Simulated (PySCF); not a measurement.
# One shape, several levels: CH3F2GaS (SMILES C[S][Ga]([F])[F])

We compute a comparison of 6 runs (HF/STO-3G, B3LYP/6-31G*, B2PLYP/pcseg-1, PBE0/def2-SVP, TPSS/def2-SVP, MP2/6-31G) of CH3F2GaS. 

The calculation is run with PySCF 2.14.0.

## 1. The structure to begin with

CH3F2GaS: 8 atoms, total charge 0, spin state singlet. SMILES: `C[S][Ga]([F])[F]`. The shape comes from GFN2-xTB, which is rough for such elements, and wasn't checked as a minimum.

Bond lengths: C1–S2 1.833 Å, S2–Ga3 2.233 Å, Ga3–F4 1.774 Å, Ga3–F5 1.757 Å, C1–H6 1.088 Å, C1–H7 1.086 Å, C1–H8 1.087 Å. Angles: C1–S2–Ga3 98.1°, S2–Ga3–F4 117.0°, S2–Ga3–F5 129.3°, F4–Ga3–F5 113.7°, S2–C1–H6 110.5°, S2–C1–H7 105.3°, S2–C1–H8 110.3°, H6–C1–H7 109.9°, H6–C1–H8 110.7°, H7–C1–H8 110.0°.

## 2. Energy and forces at HF/STO-3G (run 1)

Contents of input.py:

```python
import pyscf.grad
from pyscf import gto

system = gto.M(
    atom='''
C       -0.515000      -0.830210       1.000790
S        0.776180       0.469150       1.075680
Ga       0.728820       1.082390      -1.071210
F       -0.351520       0.174200      -2.145850
F        1.626020       2.355610      -1.885190
H       -0.300760      -1.535270       0.200590
H       -0.468870      -1.336190       1.961000
H       -1.494870      -0.379680       0.864190
''',
    spin=0,
    basis='sto-3g',
    verbose=4,
    max_memory=1860,
)

hf = system.RHF()
hf.conv_tol = 1e-10
hf.kernel()
if not hf.converged:
    hf = hf.newton().run(hf.mo_coeff, hf.mo_occ)

e_tot = hf.e_tot
print('E = %.10f Eh' % e_tot)
grad = hf.Gradients().kernel()
dip = hf.dip_moment()
pop, q = hf.mulliken_pop()
```

Launch:

```bash
$ OMP_NUM_THREADS=1 python input.py
```

What it wrote:

```text
PySCF version 2.14.0

[... 70 lines left out ...]
converged SCF energy = -2529.32275316841
[... 12 lines left out ...]
Dipole moment(X, Y, Z, Debye): -0.37928, -0.64760,  0.87669
[... 54 lines left out ...]
charge of    7H =      0.06678
```

Wall time 5.1 s (1 thread of Intel Xeon at 2.70GHz, shared host); peak memory 0.12 GiB.

## 3. Energy and forces at B3LYP/6-31G(d) (spherical functions) (run 2)

Contents of run.py:

```python
import pyscf.grad
from pyscf import gto, dft

mol = gto.Mole()
mol.atom = '''
C       -0.515000      -0.830210       1.000790
S        0.776180       0.469150       1.075680
Ga       0.728820       1.082390      -1.071210
F       -0.351520       0.174200      -2.145850
F        1.626020       2.355610      -1.885190
H       -0.300760      -1.535270       0.200590
H       -0.468870      -1.336190       1.961000
H       -1.494870      -0.379680       0.864190
'''
mol.basis = '6-31g*'
mol.max_memory = 1860
mol.verbose = 4
mol.build()

mf = dft.RKS(mol)
mf.xc = 'b3lyp'
mf.conv_tol = 1e-10
mf.grids.level = 5
mf.kernel()
if not mf.converged:
    mf = mf.newton().run(mf.mo_coeff, mf.mo_occ)

e_tot = mf.e_tot
print('E = %.10f Eh' % e_tot)
grad = mf.Gradients().kernel()
mf.analyze()
```

Launch:

```bash
$ OMP_NUM_THREADS=1 python run.py
```

What it wrote:

```text
PySCF version 2.14.0

[... 110 lines left out ...]
MO #8   energy= -24.6603850695549  occ= 2
[... 17 lines left out ...]
MO #26  energy= -0.653644685722849 occ= 2
[... 17 lines left out ...]
MO #44  energy= 0.118018269908059  occ= 0
[... 17 lines left out ...]
MO #62  energy= 0.838435288640731  occ= 0
[... 17 lines left out ...]
MO #80  energy= 1.77275938996024   occ= 0
[... 17 lines left out ...]
MO #98  energy= 3.21577273930442   occ= 0
[... 109 lines left out ...]
Dipole moment(X, Y, Z, Debye): -0.94833, -1.59728,  2.13389
```

Wall time 59 s (1 thread of Intel Xeon at 2.70GHz, shared host); peak memory 0.97 GiB.

Runs 3 to 5 aren't shown in full; the table further down has their settings and results.

## 4. Energy and forces at MP2/6-31G (run 6)

Contents of input.py:

```python
from pyscf import gto, mp

mol = gto.M(
    atom='''
C   -0.515000  -0.830210   1.000790
S    0.776180   0.469150   1.075680
Ga   0.728820   1.082390  -1.071210
F   -0.351520   0.174200  -2.145850
F    1.626020   2.355610  -1.885190
H   -0.300760  -1.535270   0.200590
H   -0.468870  -1.336190   1.961000
H   -1.494870  -0.379680   0.864190
''',
    max_memory=1860,
    spin=0,
    basis='6-31g',
    charge=0,
    verbose=3,
)

mf = mol.RHF()
mf.conv_tol = 1e-10
mf.kernel()
if not mf.converged:
    mf = mf.newton().run(mf.mo_coeff, mf.mo_occ)

pt = mp.MP2(mf, frozen=17).run()
e_tot = pt.e_tot
print('E(%s) = %.9f' % ('MP2', e_tot))
grad = pt.nuc_grad_method().kernel()
dip = mf.dip_moment()
pop, q = mf.mulliken_pop()
```

Launch:

```bash
$ OMP_NUM_THREADS=1 python input.py
```

What it wrote:

```text
converged SCF energy = -2558.96497828867
[... 11 lines left out ...]
Dipole moment(X, Y, Z, Debye): -1.11375, -1.78475,  2.22372
[... 82 lines left out ...]
charge of    7H =      0.21646
```

Run time: 23 s. Hardware: 1 thread of Intel Xeon at 2.70GHz, shared host; peak memory 0.45 GiB.

## 5. All runs side by side

| run | level | integration grid | task | energy (Eh) | dipole moment (D) of the reference | HOMO energy (eV) | LUMO energy (eV) | wall time |
| --- | --- | --- | --- | --- | --- | --- | --- | --- |
| 1 | HF/STO-3G | – | gradient | -2529.322753 | 1.15 | -7.22 | 5.66 | 5.1 s |
| 2 | B3LYP/6-31G* (spherical functions) | 5 | gradient | -2562.513372 | 2.83 | -7.43 | -2.11 | 59 s |
| 3 | B2PLYP/pcseg-1 | 5 | energy | -2561.716693 | 3.06 | -8.94 | -0.76 | 52 s |
| 4 | PBE0/def2-SVP | 5 | gradient | -2561.569177 | 2.83 | -7.71 | -1.71 | 65 s |
| 5 | TPSS/def2-SVP | 5 | gradient | -2562.238790 | 2.70 | -6.56 | -2.48 | 82 s |
| 6 | MP2/6-31G | – | gradient | -2559.564730 | 3.06 | -10.84 | 1.07 | 23 s |

## 6. Outcome

| quantity | value |
| --- | --- |
| run 6: total energy | -2559.56473 Eh |
| run 6: dipole moment (Hartree–Fock density) | 3.06 D |
| run 6: HOMO energy (Hartree–Fock orbitals) | -10.84 eV |
| run 6: LUMO energy (Hartree–Fock orbitals) | 1.07 eV |
| run 6: HOMO–LUMO gap (Hartree–Fock orbitals) | 11.91 eV |
| run 6: correlation energy (17 core orbitals frozen) | -599.8 mEh |
| run 6: largest force on an atom | 1.830 eV/Å |

What this shows: Over runs 1, 2, 3, 4, 5 the dipole moment (its size) runs from 1.15 D (HF/STO-3G) to 3.06 D (B2PLYP/pcseg-1). The two ends differ in method and basis. A double hybrid's value is that of its SCF part. Over runs 1, 2, 3, 4, 5 the HOMO–LUMO gap runs from 4.07 eV (TPSS/def2-SVP) to 12.88 eV (HF/STO-3G). Totals of different functionals can't be ranked against each other. In run 1 the basis is minimal, so the values are rough. All runs together took 4.8 min, the longest 82 s.
